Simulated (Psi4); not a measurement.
# NiF2 (SMILES [F][Ni][F]): levels of theory compared

We compute a comparison of 3 runs (UHF/def2-SVP, UB3LYP/def2-SVP, UPBE0/def2-SVP) of NiF2. 

The results are computed with Psi4 1.11.

4 further runs of the same task are left out: 2 that didn't finish, 2 set aside as unsound or not needed.

## 1. The molecule

NiF2 has 3 atoms, charge 0, and is taken as a triplet. SMILES: `[F][Ni][F]`. Geometry: a GFN2-xTB relaxation, a rough one for these elements and not checked as a minimum.

Bond lengths: Ni1–F2 1.677 Å, Ni1–F3 1.676 Å. Angles: F2–Ni1–F3 180.0°.

## 2. The energy at UHF/def2-SVP (run 1)

Input file input.json:

```json
{
  "schema_name": "qcschema_input",
  "schema_version": 1,
  "molecule": {
    "schema_name": "qcschema_molecule",
    "schema_version": 2,
    "symbols": ["Ni", "F", "F"],
    "geometry": [-0.00045353, -0.00026456, -0.00056692, -0.03184189, -0.03953307, 3.16812585, 0.03229542, 0.03979763, -3.16757783],
    "molecular_charge": 0,
    "molecular_multiplicity": 3,
    "fix_symmetry": "c1"
  },
  "driver": "energy",
  "model": {
    "method": "scf",
    "basis": "def2-SVP"
  },
  "keywords": {
    "reference": "uhf",
    "puream": true,
    "e_convergence": 1e-09,
    "d_convergence": 1e-08,
    "scf_type": "pk",
    "maxiter": 200,
    "scf_properties": ["QUADRUPOLE", "DIPOLE", "MULLIKEN_CHARGES"]
  }
}
```

Started as:

```sh
$ psi4 --qcschema input.json -n 1 --memory 1600MB
```

stdout:

```text
[...]
  Running in c1 symmetry.
[...]
  Nuclear repulsion =  171.860767601425351
[...]
  Multiplicity = 3
[...]
  Nalpha       = 24
  Nbeta        = 22
[...]
    Number of basis functions: 59
[...]
   @UHF iter   1: -1701.86076790754873    3.17684e-01   4.64226e-02 ADIIS/DIIS
[...]
   @UHF iter  18: -1705.41312598444438   -2.50111e-12   5.51878e-09 DIIS
[...]
   @S^2 Observed:                2.005954793E+00
[...]
  @UHF Final Energy: -1705.41312598444438
   => Energetics <=
    Nuclear Repulsion Energy =            171.8607676014253514
    One-Electron Energy =               -2715.6109161084877996
    Two-Electron Energy =                 838.3370225226183265
    Total Energy =                      -1705.4131259844441502
  UHF NO Occupations:
  HONO-2 :   22  A 1.9990302
  HONO-1 :   23  A 1.0000000
[...]
 Multipole Moments:
 ------------------------------------------------------------------------------------
     Multipole            Electronic (a.u.)      Nuclear  (a.u.)        Total (a.u.)
 ------------------------------------------------------------------------------------
 L = 1.  Multiply by 2.5417464519 to convert [e a0] to [Debye]
 Dipole X            :          0.0008444            0.0001730            0.0010174
 Dipole Y            :         -0.0014191           -0.0001847           -0.0016038
 Dipole Z            :          0.0000000            0.0000000            0.0000000
 Magnitude           :                                                    0.0018993
 L = 2.  Multiply by 1.3450342976 to convert [e a0^2] to [Debye ang]
 Quadrupole XX       :        -14.9265834            0.0411242          -14.8854592
 Quadrupole XY       :         -2.9104605            2.7253322           -0.1851283
[...]
```

The result, in JSON:

```text
{
 "driver": "energy",
 "model": {
  "method": "scf",
  "basis": "def2-SVP"
 },
 "success": true,
 "return_result": -1705.4131259844444,
 "properties": {
  "calcinfo_nbasis": 59,
  "calcinfo_nmo": 59,
  "calcinfo_nalpha": 24,
  "calcinfo_nbeta": 22,
  "calcinfo_natom": 3,
  "nuclear_repulsion_energy": 171.86076760142535,
  "return_energy": -1705.4131259844444,
  "scf_one_electron_energy": -2715.610916108488,
  "scf_two_electron_energy": 838.3370225226183,
  "scf_dipole_moment": [0.001017434502173582, -0.0016038402200275782, 5.816597676121004e-12],
  "scf_total_energy": -1705.4131259844444,
  "scf_iterations": 18
 }
}
```

Run time: 1.7 s. Hardware: 1 thread of Intel Xeon 6975P-C (Granite Rapids), shared host; peak memory 0.22 GiB.

## 3. A single-point energy at UB3LYP/def2-SVP (run 2)

Input file calc.py:

```python
import psi4

psi4.set_memory(1600000000)
psi4.set_num_threads(1)
psi4.core.set_output_file('run.log', False)

geom = psi4.geometry("""
0 3
Ni    -0.00045353    -0.00026456    -0.00056692
F     -0.03184189    -0.03953307     3.16812585
F      0.03229542     0.03979763    -3.16757783
units au
symmetry c1
""")

options = {'basis': 'def2-SVP', 'reference': 'uks', 'puream': True, 'e_convergence': 1e-09, 'd_convergence': 1e-08, 'scf_type': 'pk', 'dft_radial_points': 99, 'dft_spherical_points': 590, 'maxiter': 200}
psi4.set_options(options)

result, w = psi4.energy('b3lyp', return_wfn=True)
print('E =', round(result, 9))
```

Started as:

```sh
$ python calc.py
```

run.log:

```text
[...]
  Running in c1 symmetry.
[...]
  Nuclear repulsion =  171.860767601425351
[...]
  Multiplicity = 3
[...]
  Nalpha       = 24
  Nbeta        = 22
[...]
    Number of basis functions: 59
[...]
   @UKS iter   1: -1703.70717704534445    1.97583e+00   5.00197e-02 DIIS/ADIIS
[...]
   @UKS iter  15: -1707.71467376715827   -2.27374e-13   2.14398e-09 DIIS
[...]
   @S^2 Observed:                2.005232785E+00
[...]
  @UKS Final Energy: -1707.71467376715827
   => Energetics <=
    Nuclear Repulsion Energy =            171.8607676014253514
    One-Electron Energy =               -2715.5134044362375789
    Two-Electron Energy =                 903.7630012663564685
    DFT Exchange-Correlation Energy =     -67.8250381987024014
    Empirical Dispersion Energy =           0.0000000000000000
    VV10 Nonlocal Energy =                  0.0000000000000000
    Total Energy =                      -1707.7146737671582741
[...]
 Multipole Moments:
 ------------------------------------------------------------------------------------
     Multipole            Electronic (a.u.)      Nuclear  (a.u.)        Total (a.u.)
 ------------------------------------------------------------------------------------
 L = 1.  Multiply by 2.5417464519 to convert [e a0] to [Debye]
 Dipole X            :          0.0004627            0.0001730            0.0006357
 Dipole Y            :         -0.0012994           -0.0001847           -0.0014841
 Dipole Z            :          0.0000000            0.0000000            0.0000000
 Magnitude           :                                                    0.0016145
[...]
```

Standard output:

```text
E = -1707.714673767
```

It took 6.6 s on 1 thread of Intel Xeon 6975P-C (Granite Rapids), shared host; peak memory 0.46 GiB.

## 4. A single-point energy at UPBE0/def2-SVP (run 3)

Edit input.json of step 2 so:

```diff
@@ -10,3 +10,5 @@
     "molecular_multiplicity": 3,
-    "fix_symmetry": "c1"
+    "fix_symmetry": "c1",
+    "fix_com": true,
+    "fix_orientation": true
   },
@@ -14,3 +16,3 @@
   "model": {
-    "method": "scf",
+    "method": "pbe0",
     "basis": "def2-SVP"
@@ -18,3 +20,3 @@
   "keywords": {
-    "reference": "uhf",
+    "reference": "uks",
     "puream": true,
@@ -23,4 +25,5 @@
     "scf_type": "pk",
-    "maxiter": 200,
-    "scf_properties": ["QUADRUPOLE", "DIPOLE", "MULLIKEN_CHARGES"]
+    "dft_radial_points": 99,
+    "dft_spherical_points": 590,
+    "maxiter": 200
   }
```

Started as:

```sh
$ psi4 --qcschema input.json -n 1 --memory 1600MB
```

stdout:

```text
[...]
  Running in c1 symmetry.
[...]
  Nuclear repulsion =  171.860767601425351
[...]
  Multiplicity = 3
[...]
  Nalpha       = 24
  Nbeta        = 22
[...]
    Number of basis functions: 59
[...]
   @UKS iter   1: -1703.25390351096371    1.89423e+00   4.98397e-02 DIIS/ADIIS
[...]
   @UKS iter  15: -1707.24439958989069   -1.36424e-12   4.61325e-09 DIIS
[...]
   @S^2 Observed:                2.005163365E+00
[...]
  @UKS Final Energy: -1707.24439958989069
   => Energetics <=
    Nuclear Repulsion Energy =            171.8607676014253514
    One-Electron Energy =               -2715.4570602928724838
    Two-Electron Energy =                 899.6207461713546536
    DFT Exchange-Correlation Energy =     -63.2688530697984106
    Empirical Dispersion Energy =           0.0000000000000000
    VV10 Nonlocal Energy =                  0.0000000000000000
    Total Energy =                      -1707.2443995898906905
[...]
 Multipole Moments:
 ------------------------------------------------------------------------------------
     Multipole            Electronic (a.u.)      Nuclear  (a.u.)        Total (a.u.)
 ------------------------------------------------------------------------------------
 L = 1.  Multiply by 2.5417464519 to convert [e a0] to [Debye]
 Dipole X            :          0.0080199           -0.0086171           -0.0005972
 Dipole Y            :          0.0046836           -0.0050266           -0.0003430
 Dipole Z            :          0.0093853           -0.0109416           -0.0015563
 Magnitude           :                                                    0.0017019
[...]
```

The result, in JSON:

```text
{
 "driver": "energy",
 "model": {
  "method": "pbe0",
  "basis": "def2-SVP"
 },
 "success": true,
 "return_result": -1707.2443995898907,
 "properties": {
  "calcinfo_nbasis": 59,
  "calcinfo_nmo": 59,
  "calcinfo_nalpha": 24,
  "calcinfo_nbeta": 22,
  "calcinfo_natom": 3,
  "nuclear_repulsion_energy": 171.86076760142535,
  "return_energy": -1707.2443995898907,
  "scf_one_electron_energy": -2715.4570602928725,
  "scf_two_electron_energy": 899.6207461713547,
  "scf_xc_energy": -63.26885306979841,
  "scf_dipole_moment": [-0.0005971527540277466, -0.00034299414889405605, -0.0015563141060321167],
  "scf_total_energy": -1707.2443995898907,
  "scf_iterations": 15
 }
}
```

Run time: 6.9 s. Hardware: 1 thread of Intel Xeon 6975P-C (Granite Rapids), shared host; peak memory 0.47 GiB.

## 5. All runs side by side

```tsv
run	level	integration grid	energy (Eh)	dipole moment (D)	HOMO energy (eV)	LUMO energy (eV)	wall time
1	UHF/def2-SVP	–	-1705.413126	0.00	-14.83	1.36	1.7 s
2	UB3LYP/def2-SVP	99 radial × 590 angular	-1707.714674	0.00	-8.68	-4.26	6.6 s
3	UPBE0/def2-SVP	99 radial × 590 angular	-1707.244400	0.00	-9.08	-3.72	6.9 s
```

## 6. Results

| quantity | value |
| --- | --- |
| run 3: total energy | -1707.24440 Eh |
| run 3: dipole moment | 0.00 D |
| run 3: HOMO energy (highest over α and β) | -9.08 eV |
| run 3: LUMO energy (lowest over α and β) | -3.72 eV |
| run 3: ⟨S²⟩ | 2.005 |

In words: Totals of different functionals can't be ranked against each other. All runs together took 15 s, the longest 6.9 s.
